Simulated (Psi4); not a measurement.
# HSE06/6-31G(d) (spherical functions) run of SiPH5O2 (SMILES O[SiH2]OP)

What is the vertical singlet–triplet gap of SiPH5O2 at HSE06/6-31G* (spherical functions)? 

The results are computed with Psi4 1.11.

### Step 1. Starting point

The species is SiPH5O2 (9 atoms), meant as a singlet with charge 0. As SMILES, `O[SiH2]OP`. The coordinates come from a PBE0-D4/def2-TZVP relaxation. This is one conformer, not always the lowest.

Bond lengths: O1–Si2 1.637 Å, Si2–O3 1.648 Å, O3–P4 1.646 Å, O1–H5 0.958 Å, Si2–H6 1.486 Å, Si2–H7 1.473 Å, P4–H8 1.424 Å, P4–H9 1.424 Å. Some angles: O1–Si2–O3 112.6°, Si2–O3–P4 125.8°, O1–Si2–H6 109.8°, O1–Si2–H7 106.9°, O3–Si2–H6 108.4°, O3–Si2–H7 105.8°, Si2–O1–H5 118.2°, O3–P4–H8 98.7°, O3–P4–H9 98.7°, H6–Si2–H7 113.3°.

### Step 2. A single-point energy at HSE06/6-31G(d) (spherical functions)

h5o2psi.json reads:

```json
{
 "schema_name": "qcschema_input",
 "schema_version": 1,
 "molecule": {
  "schema_name": "qcschema_molecule",
  "schema_version": 2,
  "symbols": ["O", "Si", "O", "P", "H", "H", "H", "H", "H"],
  "geometry": [-0.58184667, 2.1624136, -3.10463105, 1.54522905, 1.06202608, -1.14592992, 0.57145318, -1.4703959, 0.38134673, -1.78049995, -1.57773234, 2.4143141, -1.88726948, 3.22557352, -2.43888054, 2.2121134, 3.03357735, 0.73944983, 3.71236697, 0.23338118, -2.6854898, -0.57806722, -3.00636529, 4.35128337, -3.04623851, -3.74978355, 1.45622295],
  "molecular_charge": 0,
  "molecular_multiplicity": 1,
  "fix_symmetry": "c1"
 },
 "driver": "energy",
 "model": {
  "method": "hse06",
  "basis": "6-31G*"
 },
 "keywords": {
  "reference": "rks",
  "puream": true,
  "e_convergence": 1e-09,
  "d_convergence": 1e-08,
  "scf_type": "pk",
  "dft_radial_points": 99,
  "dft_spherical_points": 590
 }
}
```

Run with:

```bash
$ psi4 --qcschema h5o2psi.json -n 1 --memory 2200MB
```

stdout:

```text
[...]
  Running in c1 symmetry.
[...]
  Nuclear repulsion =  233.152845786720434
[...]
  Multiplicity = 1
[...]
  Nalpha       = 25
  Nbeta        = 25
[...]
    Number of basis functions: 74
[...]
   @RKS iter   1:  -783.68790742158933   -1.98416e-01   1.09977e-02 ADIIS/DIIS
[...]
   @RKS iter  11:  -783.94926231384522   -8.86757e-12   6.35435e-09 DIIS
[...]
    Orbital Energies [Eh]
    ---------------------
    Doubly Occupied:
       1A    -77.237104     2A    -66.278000     3A    -19.215946
       4A    -19.210120     5A     -6.626616     6A     -5.348304
       7A     -4.763591     8A     -4.760149     9A     -4.756136
      10A     -3.683241    11A     -3.681838    12A     -3.680324
      13A     -1.033619    14A     -1.014372    15A     -0.653373
      16A     -0.563771    17A     -0.486827    18A     -0.446684
      19A     -0.429015    20A     -0.405344    21A     -0.370192
      22A     -0.343265    23A     -0.321433    24A     -0.305290
      25A     -0.249363
[...]
  @RKS Final Energy:  -783.94926231384522
   => Energetics <=
    Nuclear Repulsion Energy =            233.1528457867204338
    One-Electron Energy =               -1547.8459485038474668
    Two-Electron Energy =                 579.1590011330225707
    DFT Exchange-Correlation Energy =     -48.4151607297407907
    Empirical Dispersion Energy =           0.0000000000000000
    VV10 Nonlocal Energy =                  0.0000000000000000
    Total Energy =                       -783.9492623138452245
[...]
 Multipole Moments:
 ------------------------------------------------------------------------------------
     Multipole            Electronic (a.u.)      Nuclear  (a.u.)        Total (a.u.)
 ------------------------------------------------------------------------------------
 L = 1.  Multiply by 2.5417464519 to convert [e a0] to [Debye]
 Dipole X            :         -1.6710345            1.3339041           -0.3371304
 Dipole Y            :         -0.5794725            0.8263463            0.2468737
 Dipole Z            :          0.9342068           -0.5023799            0.4318269
 Magnitude           :                                                    0.6008977
[...]
```

The result, in JSON:

```text
{
 "driver": "energy",
 "model": {
  "method": "hse06",
  "basis": "6-31G*"
 },
 "success": true,
 "return_result": -783.9492623138452,
 "properties": {
  "calcinfo_nbasis": 74,
  "calcinfo_nmo": 74,
  "calcinfo_nalpha": 25,
  "calcinfo_nbeta": 25,
  "calcinfo_natom": 9,
  "nuclear_repulsion_energy": 233.15284578672043,
  "return_energy": -783.9492623138452,
  "scf_one_electron_energy": -1547.8459485038475,
  "scf_two_electron_energy": 579.1590011330226,
  "scf_xc_energy": -48.41516072974079,
  "scf_dipole_moment": [-0.33713039041242787, 0.24687374620604152, 0.431826886555684],
  "scf_total_energy": -783.9492623138452,
  "scf_iterations": 11
 }
}
```

Wall time 26 s (1 thread of Intel Xeon 6975P-C (Granite Rapids), shared host); peak memory 1.2 GiB.

### Step 3. The triplet: energy and forces at UHSE06/6-31G(d) (spherical functions)

h5o2psi.xyz reads:

```xyz
9
H5O2PSi
O     -0.307900     1.144300    -1.642900
Si     0.817700     0.562000    -0.606400
O      0.302400    -0.778100     0.201800
P     -0.942200    -0.834900     1.277600
H     -0.998700     1.706900    -1.290600
H      1.170600     1.605300     0.391300
H      1.964500     0.123500    -1.421100
H     -0.305900    -1.590900     2.302600
H     -1.612000    -1.984300     0.770600
```

job.py reads:

```python
import psi4

psi4.set_memory(2200000000)
psi4.set_num_threads(1)
psi4.set_output_file('psi4.out', False)

with open('h5o2psi.xyz') as f:
    atoms = ''.join(f.readlines()[2:])
molecule = psi4.geometry('0 3\n' + atoms + 'symmetry c1\nno_reorient\nno_com')

options = {'basis': '6-31G*', 'reference': 'uks', 'puream': True, 'e_convergence': 1e-09, 'd_convergence': 1e-08, 'scf_type': 'pk', 'dft_radial_points': 99, 'dft_spherical_points': 590, 'maxiter': 100}
psi4.set_options(options)

energy_value, wavefunction = psi4.gradient('hse06', molecule=molecule, return_wfn=True)
psi4.oeprop(wavefunction, 'LOWDIN_CHARGES', 'DIPOLE', 'MAYER_INDICES', title='HSE06')
print('gradient / Eh bohr^-1')
print(energy_value.np.round(6))
print(f'energy = {wavefunction.energy():.10f} Eh')
```

Run with:

```bash
$ python job.py
```

psi4.out, shortened:

```text
[...]
  Running in c1 symmetry.
[...]
  Nuclear repulsion =  233.152845558399036
[...]
  Multiplicity = 3
[...]
  Nalpha       = 26
  Nbeta        = 24
[...]
    Number of basis functions: 74
[...]
   @UKS iter   1:  -783.47343739524047    1.60544e-02   1.15723e-02 ADIIS/DIIS
[...]
   @UKS iter  15:  -783.78074615595347    1.20508e-11   8.10314e-09 DIIS
[...]
   @S^2 Observed:                2.003842383E+00
[...]
  @UKS Final Energy:  -783.78074615595347
   => Energetics <=
    Nuclear Repulsion Energy =            233.1528455583990365
    One-Electron Energy =               -1547.1703997548004281
    Two-Electron Energy =                 578.6320081116863321
    DFT Exchange-Correlation Energy =     -48.3952000712385200
    Empirical Dispersion Energy =           0.0000000000000000
    VV10 Nonlocal Energy =                  0.0000000000000000
    Total Energy =                       -783.7807461559534659
[...]
  -Total Gradient:
     Atom            X                  Y                   Z
    ------   -----------------  -----------------  -----------------
       1        0.002217561620    -0.001681341730     0.012298022568
       2       -0.011552776244    -0.014209394642     0.005342782641
       3       -0.024667583726     0.014395016945     0.017209455529
       4        0.034417781109     0.039163976553    -0.042192453895
       5        0.003608858822    -0.002824064054    -0.002737090510
       6       -0.002327255512    -0.001114562626     0.000060829466
       7       -0.001464915352    -0.000327239850     0.000239073779
       8       -0.008018764863    -0.019131801149    -0.005128283508
       9        0.007785824820    -0.014254217330     0.014884608016
[...]
 Multipole Moments:
 ------------------------------------------------------------------------------------
     Multipole            Electronic (a.u.)      Nuclear  (a.u.)        Total (a.u.)
 ------------------------------------------------------------------------------------
 L = 1.  Multiply by 2.5417464519 to convert [e a0] to [Debye]
 Dipole X            :          4.4623525           -4.7445354           -0.2821829
 Dipole Y            :          3.8764552           -3.5250951            0.3513601
 Dipole Z            :          0.5810390           -0.1919962            0.3890428
 Magnitude           :                                                    0.5953448
[...]
```

The script printed:

```text
gradient / Eh bohr^-1
[[ 2.2180e-03 -1.6810e-03  1.2298e-02]
 [-1.1553e-02 -1.4209e-02  5.3430e-03]
 [-2.4668e-02  1.4395e-02  1.7209e-02]
 [ 3.4418e-02  3.9164e-02 -4.2192e-02]
 [ 3.6090e-03 -2.8240e-03 -2.7370e-03]
 [-2.3270e-03 -1.1150e-03  6.1000e-05]
 [-1.4650e-03 -3.2700e-04  2.3900e-04]
 [-8.0190e-03 -1.9132e-02 -5.1280e-03]
 [ 7.7860e-03 -1.4254e-02  1.4885e-02]]
energy = -783.7807461560 Eh
```

It took 51 s on 1 thread of Intel Xeon 6975P-C (Granite Rapids), shared host; peak memory 1.2 GiB.

### Step 4. Results

Level: HSE06/6-31G* (spherical functions).

| quantity | value |
| --- | --- |
| singlet: total energy | -783.94926 Eh |
| singlet: dipole moment | 1.53 D |
| singlet: HOMO energy | -6.79 eV |
| singlet: LUMO energy | -0.36 eV |
| singlet: HOMO–LUMO gap | 6.42 eV |
| triplet: total energy | -783.78075 Eh |
| triplet: dipole moment | 1.51 D |
| triplet: HOMO energy (highest over α and β) | -2.43 eV |
| triplet: ⟨S²⟩ | 2.004 |
| triplet: largest force on an atom | 3.449 eV/Å |
| vertical energy of the triplet above the singlet | 4.586 eV |

**Reading.** At this shape the triplet lies 4.59 eV (106 kcal/mol) above the singlet.
